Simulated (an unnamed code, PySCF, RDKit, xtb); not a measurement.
# SnN3H6Cl: ranking a sample of isomers, part 2 of 2

A sample of isomers of SnN3H6Cl is drawn. Aim: find which of them has the lowest free energy at 298.15 K, then its properties. The sample is small against all isomers, and the most stable one of this formula need not be in it. One structure proposed beforehand is put among the starts (marked given), to see whether the search confirms or beats it.

xtb, the unnamed code and PySCF; isolated molecules.

## (11) c295c at CCSD(T)/def2-SVP

Input file input.yaml:

```yaml
basis:
  gaussian: {orbitals: def2-SVP}
crystal:
  periodic: [false, false, false]
  atoms:
    - {symbol: Cl, position_ang: [-1.905232, -0.836502, -0.466770]}
    - {symbol: N, position_ang: [-1.025404, 2.064577, -2.241065]}
    - {symbol: "N", position_ang: [0.035497, 1.847304, -1.350805]}
    - {symbol: "N", position_ang: [1.381519, -0.386490, 0.862003]}
    - {symbol: Sn, position_ang: [-0.240750, 0.674980, 0.301667]}
    - {symbol: H, position_ang: [-1.623384, 1.240949, -2.342069]}
    - {symbol: H, position_ang: [-1.603385, 2.829043, -1.897442]}
    - {symbol: H, position_ang: [0.883166, 1.627017, -1.868371]}
    - {symbol: H, position_ang: [-0.902977, 1.494800, 1.643737]}
    - {symbol: H, position_ang: [1.953330, 0.038062, 1.587545]}
    - {symbol: H, position_ang: [1.979618, -0.721506, 0.111723]}
correlation: {method: ccsd_t, frozen_orbitals: {"N": 1, H: 0, Cl: 5, Sn: 4}}
```

Command:

```console
$ dft run input.yaml --threads 2 --pin off --max-ram 5220MiB --events-out events.jsonl --progress --plain --runs-dir runs
```

Standard output (excerpt; [...] marks lines left out):

```text
Warning: RAYON_NUM_THREADS=2 ignored (pool sized by the plan → 2); use --threads N
Functional definition: HF
  name "HF"
[...]
1244 factors; integrals over basis functions are off by at most 1.4e-3 eV
[...]
mean field -22841.45722049 eV, -839.4080703574 hartree, gradient 3.3e-6 eV, S^2 0.000000; 0 other end points of the search recorded, 0 dependent functions left out
12 core orbitals not correlated: weight in the atoms' cores, before any rotation towards them, 1.000 or more for the frozen orbitals, at most 0.000 for the correlated occupied ones
reference -22841.45722049 eV, -839.4080703574 hartree; 21, 21 occupied and 83, 83 virtual orbitals, 1244 factors
second order -20.66620717 eV of doubles, -0.00000000 eV of singles
cycle   1  -21.36997534 eV  change   -7.0e-1 eV  update   1.0e-1
[...]
cycle   9  -22.00182946 eV  change   -2.9e-5 eV  update   4.1e-5
perturbative correction -0.59536885 eV, -0.0218794016 hartree
Total energy: -22864.05441880 eV, -840.2385020782 hartree
```

It took 15 s on 2 threads of Intel Xeon at 2.60GHz (Ice Lake), shared host; peak memory 0.71 GiB.

## (12) Free energies and the winner

Energies in kcal/mol from c744a; G adds the thermal terms to the CCSD(T)/def2-SVP + MP2/def2-TZVPP - MP2/def2-SVP energy. The columns left of the relaxed level are at the tight-binding geometries.

```csv
label,SMILES,spin,GFN2-xTB,HF/STO-3G,r2SCAN-D4/def2-SVP,PBE0-D4/def2-SVP,HF/def2-SVP,MP2/def2-SVP,CCSD(T)/def2-SVP + MP2/def2-TZVPP - MP2/def2-SVP,G,share at equilibrium,T1
c744a,[NH2][Sn]([NH2])([NH2])[Cl],singlet,0.0,0.0,0.0,0.0,0.0,0.0,0.0,0.0,100.0 %,0.011
c295c,N[NH][Sn@H]([NH2])[Cl],singlet,16.4,56.3,43.4,38.3,41.2,44.4,47.5,45.5,< 0.1 %,0.011
```

Lowest found: c744a, `[NH2][Sn]([NH2])([NH2])[Cl]`, a singlet. Bond lengths: Cl1–Sn5 2.378 Å, N2–Sn5 2.022 Å, N3–Sn5 2.022 Å, N4–Sn5 2.022 Å, N2–H6 1.018 Å, N2–H7 1.019 Å, N3–H8 1.018 Å, N3–H9 1.019 Å, N4–H10 1.018 Å, N4–H11 1.019 Å. Some angles: Cl1–Sn5–N2 109.6°, Cl1–Sn5–N3 109.6°, Cl1–Sn5–N4 109.5°, N2–Sn5–N3 109.4°, N2–Sn5–N4 109.4°, N3–Sn5–N4 109.4°, Sn5–N2–H6 113.1°, Sn5–N2–H7 111.4°, Sn5–N3–H8 113.1°, Sn5–N3–H9 111.4°.

```xyz
11

Cl    1.3795    2.2197   -0.0190
N    -1.8051    0.5906   -0.4295
N     0.2507   -0.6567    1.8291
N     0.8810   -1.0730   -1.3830
Sn    0.1307    0.1965    0.0002
H    -1.9388    1.4970   -0.8741
H    -2.3853    0.5617    0.4076
H     0.5503   -0.0068    2.5537
H     0.8942   -1.4467    1.8291
H     1.8215   -0.8240   -1.6839
H     0.2869   -1.1153   -2.2097
```

## (13) Density, orbitals and dipole (PBE0/def2-SVPD)

Input file input.yaml:

```yaml
basis:
  gaussian:
    orbitals: def2-SVPD
crystal:
  periodic: [false, false, false]
  atoms:
    - symbol: Cl
      position_ang: [1.379510, 2.219665, -0.018995]
    - symbol: N
      position_ang: [-1.805109, 0.590609, -0.429548]
    - symbol: N
      position_ang: [0.250664, -0.656660, 1.829105]
    - symbol: "N"
      position_ang: [0.881022, -1.072959, -1.382993]
    - symbol: Sn
      position_ang: [0.130688, 0.196539, 0.000155]
    - symbol: H
      position_ang: [-1.938825, 1.496957, -0.874130]
    - symbol: H
      position_ang: [-2.385333, 0.561720, 0.407557]
    - symbol: H
      position_ang: [0.550320, -0.006843, 2.553651]
    - symbol: H
      position_ang: [0.894190, -1.446686, 1.829083]
    - symbol: H
      position_ang: [1.821501, -0.823956, -1.683865]
    - symbol: H
      position_ang: [0.286872, -1.115286, -2.209719]
hamiltonian:
  xc: {name: PBE0}
output: {forces: true, orbitals: {seedname: orbitals}}
```

Command:

```console
$ dft run input.yaml --threads 2 --pin off --max-ram 5220MiB --events-out events.jsonl --progress --plain --runs-dir runs
```

Standard output (excerpt; [...] marks lines left out):

```text
Warning: RAYON_NUM_THREADS=2 ignored (pool sized by the plan → 2); use --threads N
[... 2 set-up lines as earlier in the session ...]
[...]
1727 factors; integrals over basis functions are off by at most 1.2e-3 eV
[...]
mean field -22907.89577509 eV, -841.8496422051 hartree, gradient 3.9e-5 eV, S^2 0.000000; 0 other end points of the search recorded, 0 dependent functions left out
[...]
reference -22907.89581622 eV, -841.8496437168 hartree; 33, 33 occupied and 134, 134 virtual orbitals, 1727 factors
Total energy: -22907.89581622 eV, -841.8496437168 hartree
Atom 0 at     1.379510     2.219665    -0.018995 Å, force     0.084379     0.137108    -0.001200 eV/Å
Atom 1 at    -1.805109     0.590609    -0.429548 Å, force    -0.077060     0.118935     0.059409 eV/Å
Atom 2 at     0.250664    -0.656660     1.829105 Å, force     0.130855    -0.008580     0.080085 eV/Å
Atom 3 at     0.881022    -1.072959    -1.382993 Å, force     0.039828     0.044908    -0.141089 eV/Å
Atom 4 at     0.130688     0.196539     0.000155 Å, force    -0.062036    -0.102194     0.000681 eV/Å
Atom 5 at    -1.938825     1.496957    -0.874130 Å, force    -0.026954    -0.079109     0.012583 eV/Å
Atom 6 at    -2.385333     0.561720     0.407557 Å, force     0.008014     0.002920    -0.077913 eV/Å
Atom 7 at     0.550320    -0.006843     2.553651 Å, force    -0.042071    -0.070112    -0.021483 eV/Å
Atom 8 at     0.894190    -1.446686     1.829083 Å, force    -0.055848     0.043070     0.034450 eV/Å
Atom 9 at     1.821501    -0.823956    -1.683865 Å, force    -0.058813    -0.059868     0.011121 eV/Å
Atom 10 at     0.286872    -1.115286    -2.209719 Å, force     0.059705    -0.027078     0.043356 eV/Å
Dipole moment:    -0.067129    -0.105156     0.000736 e Å
```

It took 6.3 s on 2 threads of Intel Xeon at 2.60GHz (Ice Lake), shared host; peak memory 0.54 GiB.

## (14) Electronic excitations (TD-PBE0/def2-SVPD)

An in-house driver calls PySCF's response routines at TD-PBE0/def2-SVPD; it has no typed input.

Standard output:

```text
coarse grid: 44536 points
cycle   1  E = -839.9741371160  dE = -2.170e+01  |g| = 2.887e+00  |ddm| = 1.140e+01
cycle   2  E = -838.8375947069  dE =  1.137e+00  |g| = 4.139e+00  |ddm| = 1.153e+01
cycle   3  E = -841.8297403845  dE = -2.992e+00  |g| = 2.559e-01  |ddm| = 4.512e+00
cycle   4  E = -841.8419416430  dE = -1.220e-02  |g| = 1.765e-01  |ddm| = 7.446e-01
cycle   5  E = -841.8489105460  dE = -6.969e-03  |g| = 5.251e-02  |ddm| = 3.446e-01
cycle   6  E = -841.8495303018  dE = -6.198e-04  |g| = 8.300e-03  |ddm| = 8.134e-02
cycle   7  E = -841.8495488215  dE = -1.852e-05  |g| = 2.754e-03  |ddm| = 1.674e-02
cycle   8  E = -841.8495510642  dE = -2.243e-06  |g| = 3.801e-04  |ddm| = 4.543e-03
final grid: 91000 points
cycle   9  E = -841.8496688394  dE = -3.647e-08  |g| = 3.776e-04  |ddm| = 2.975e-03
cycle  10  E = -841.8496688103  dE =  2.914e-08  |g| = 5.269e-04  |ddm| = 1.527e-03
cycle  11  E = -841.8496688730  dE = -6.268e-08  |g| = 4.767e-05  |ddm| = 8.423e-04
cycle  12  E = -841.8496688735  dE = -5.596e-10  |g| = 8.933e-06  |ddm| = 9.032e-05
converged SCF energy = -841.8496688735

Static polarisability (au): isotropic 79.239, principal 76.147 76.152 85.418

Singlet excitations
state   eV       nm        f      main configurations
  1   5.4826    226.1   0.06242   H-1->L 0.91
  2   5.4837    226.1   0.06268   H-2->L 0.91
  3   5.5594    223.0   0.15125   H->L 0.96
  4   6.4304    192.8   0.02385   H-3->L 0.94
  5   6.4308    192.8   0.02398   H-4->L 0.94
  6   7.1008    174.6   0.00100   H->L+1 0.72, H-2->L+2 0.14, H-1->L+3 0.11
  7   7.1105    174.4   0.01442   H-2->L+1 0.58, H-1->L+1 0.19
  8   7.1107    174.4   0.01477   H-1->L+1 0.59, H-2->L+1 0.19

Triplet excitations (Tamm-Dancoff, eV): 4.8366 4.8533 4.8547
```

The roots found:

```csv
excited state,energy (eV),strength
1,5.483,0.0624
2,5.484,0.0627
3,5.559,0.1512
4,6.430,0.0238
5,6.431,0.0240
6,7.101,0.0010
7,7.111,0.0144
8,7.111,0.0148
```

## (15) The cation at the same geometry (PBE0/def2-SVPD)

input.yaml: that of step 13 with these lines changed.

```diff
@@ -1,4 +1 @@
-basis:
-  gaussian:
-    orbitals: def2-SVPD
 crystal:
@@ -12,3 +9,3 @@
       position_ang: [0.250664, -0.656660, 1.829105]
-    - symbol: "N"
+    - symbol: N
       position_ang: [0.881022, -1.072959, -1.382993]
@@ -28,4 +25,6 @@
       position_ang: [0.286872, -1.115286, -2.209719]
-hamiltonian:
-  xc: {name: PBE0}
-output: {forces: true, orbitals: {seedname: orbitals}}
+basis:
+  gaussian: {orbitals: def2-SVPD}
+hamiltonian: {xc: {name: PBE0}}
+total_charge: 1
+magnetization: {spin_polarized: true, initial_magnetization: 1}
```

Command:

```console
$ dft run input.yaml --threads 2 --pin off --max-ram 5220MiB --events-out events.jsonl --progress --plain --runs-dir runs
```

Standard output (excerpt; [...] marks lines left out):

```text
Warning: RAYON_NUM_THREADS=2 ignored (pool sized by the plan → 2); use --threads N
[... 2 set-up lines as earlier in the session ...]
[...]
1610 factors; their error is unknown
[...]
mean field -22898.23442942 eV, -841.4945943005 hartree, gradient 7.7e-6 eV, S^2 0.761196; 16 other end points of the search recorded, 0 dependent functions left out
reference -22898.23447308 eV, -841.4945959050 hartree; 33, 32 occupied and 134, 135 virtual orbitals, 1610 factors
Total energy: -22898.23447308 eV, -841.4945959050 hartree
```

Wall time 49 s (2 threads of Intel Xeon at 2.60GHz (Ice Lake), shared host); peak memory 0.74 GiB.

Difference from the parent: 9.66 eV.

## (16) The anion at the same geometry (PBE0/def2-SVPD)

input.yaml: that of step 15 with these lines changed.

```diff
@@ -7,5 +7,5 @@
       position_ang: [-1.805109, 0.590609, -0.429548]
-    - symbol: N
+    - symbol: "N"
       position_ang: [0.250664, -0.656660, 1.829105]
-    - symbol: N
+    - symbol: "N"
       position_ang: [0.881022, -1.072959, -1.382993]
@@ -26,5 +26,11 @@
 basis:
-  gaussian: {orbitals: def2-SVPD}
-hamiltonian: {xc: {name: PBE0}}
-total_charge: 1
-magnetization: {spin_polarized: true, initial_magnetization: 1}
+  gaussian:
+    orbitals: def2-SVPD
+total_charge: -1
+magnetization:
+  spin_polarized: true
+  initial_magnetization: 1
+hamiltonian:
+  xc: pbe0
+scf:
+  lower_state_search: "off"
```

Command:

```console
$ dft run input.yaml --threads 2 --pin off --max-ram 5220MiB --events-out events.jsonl --progress --plain --runs-dir runs
```

Standard output (excerpt; [...] marks lines left out):

```text
Warning: RAYON_NUM_THREADS=2 ignored (pool sized by the plan → 2); use --threads N
[... 2 set-up lines as earlier in the session ...]
[...]
1610 factors; their error is unknown
[...]
mean field -22907.64323289 eV, -841.8403614506 hartree, gradient 7.8e-6 eV, S^2 0.751562; 0 other end points of the search recorded, 0 dependent functions left out
reference -22907.64328291 eV, -841.8403632888 hartree; 34, 33 occupied and 133, 134 virtual orbitals, 1610 factors
Total energy: -22907.64328291 eV, -841.8403632888 hartree
Checks for a lower state left out: stability, starts, cluster_reference, orbital_swaps, neighbouring_geometries, increment
```

It took 5.4 s on 2 threads of Intel Xeon at 2.60GHz (Ice Lake), shared host; peak memory 0.59 GiB.

Parent less the species with the added electron: -0.25 eV. The extra electron isn't bound at this geometry, so the number measures the basis, not the molecule.

## (17) The triplet at the same geometry (PBE0/def2-SVPD)

Input file input.yaml:

```yaml
crystal:
  periodic: [false, false, false]
  atoms:
    - {symbol: Cl, position_ang: [1.379510, 2.219665, -0.018995]}
    - {symbol: N, position_ang: [-1.805109, 0.590609, -0.429548]}
    - {symbol: "N", position_ang: [0.250664, -0.656660, 1.829105]}
    - {symbol: N, position_ang: [0.881022, -1.072959, -1.382993]}
    - {symbol: Sn, position_ang: [0.130688, 0.196539, 0.000155]}
    - {symbol: H, position_ang: [-1.938825, 1.496957, -0.874130]}
    - {symbol: H, position_ang: [-2.385333, 0.561720, 0.407557]}
    - {symbol: H, position_ang: [0.550320, -0.006843, 2.553651]}
    - {symbol: H, position_ang: [0.894190, -1.446686, 1.829083]}
    - {symbol: H, position_ang: [1.821501, -0.823956, -1.683865]}
    - {symbol: H, position_ang: [0.286872, -1.115286, -2.209719]}
basis:
  gaussian:
    orbitals: def2-SVPD
magnetization:
  spin_polarized: true
  initial_magnetization: 2
hamiltonian:
  xc: {name: PBE0}
```

Command:

```console
$ dft run input.yaml --threads 2 --pin off --max-ram 5220MiB --events-out events.jsonl --progress --plain --runs-dir runs
```

Standard output (excerpt; [...] marks lines left out):

```text
Warning: RAYON_NUM_THREADS=2 ignored (pool sized by the plan → 2); use --threads N
[... 2 set-up lines as earlier in the session ...]
[...]
1610 factors; their error is unknown
[...]
mean field -22902.89536293 eV, -841.6658804477 hartree, gradient 2.2e-6 eV, S^2 2.012929; 15 other end points of the search recorded, 0 dependent functions left out
reference -22902.89541907 eV, -841.6658825106 hartree; 34, 32 occupied and 133, 135 virtual orbitals, 1610 factors
Total energy: -22902.89541907 eV, -841.6658825106 hartree
```

Wall time 68 s (2 threads of Intel Xeon at 2.60GHz (Ice Lake), shared host); peak memory 1 GiB.

It lies 5.00 eV above the singlet.

## (18) What came out

What follows sums up all 2 parts.

| quantity | value |
| --- | --- |
| lowest structure found | [NH2][Sn]([NH2])([NH2])[Cl], singlet |
| next finalist | N[NH][Sn@H]([NH2])[Cl], singlet, 45.5 kcal/mol higher in G |
| share at equilibrium, among the finalists | 100.0 % |
| funnel | 6 starts, 6 minima at GFN2-xTB, 6 screening runs, 3 relaxed, 2 ranked |
| dipole moment (PBE0/def2-SVPD) | 0.60 D |
| HOMO energy (PBE0/def2-SVPD) | -7.86 eV |
| LUMO energy (PBE0/def2-SVPD) | -1.20 eV |
| HOMO–LUMO gap (PBE0/def2-SVPD) | 6.66 eV |
| lowest excitation (TD-PBE0/def2-SVPD) | 5.48 eV (f = 0.062) |
| lowest triplet excitation, same level, Tamm-Dancoff | 4.84 eV |
| vertical ionisation energy | 9.66 eV |
| vertical electron affinity | -0.25 eV (unbound: the value depends on the basis) |
| vertical triplet less singlet | +5.00 eV |

What this shows: `[NH2][Sn]([NH2])([NH2])[Cl]` comes out lowest. Among the finalists first place is clear (45.5 kcal/mol); structures outside the list aren't covered. GFN2-xTB, HF/STO-3G, r2SCAN-D4/def2-SVP, PBE0-D4/def2-SVP, HF/def2-SVP and MP2/def2-SVP already put its bonding pattern lowest among the structures in one piece. Spin-orbit coupling, which matters for elements this heavy, is left out. 2 minima inside the window were never screened. The structure proposed beforehand is the winner. Lowest found is not proven lowest: the search is finite, and each finalist counts with one conformer. Only 2 drawn patterns were tried, so whole families of isomers are missing, and the result ranks this sample alone.
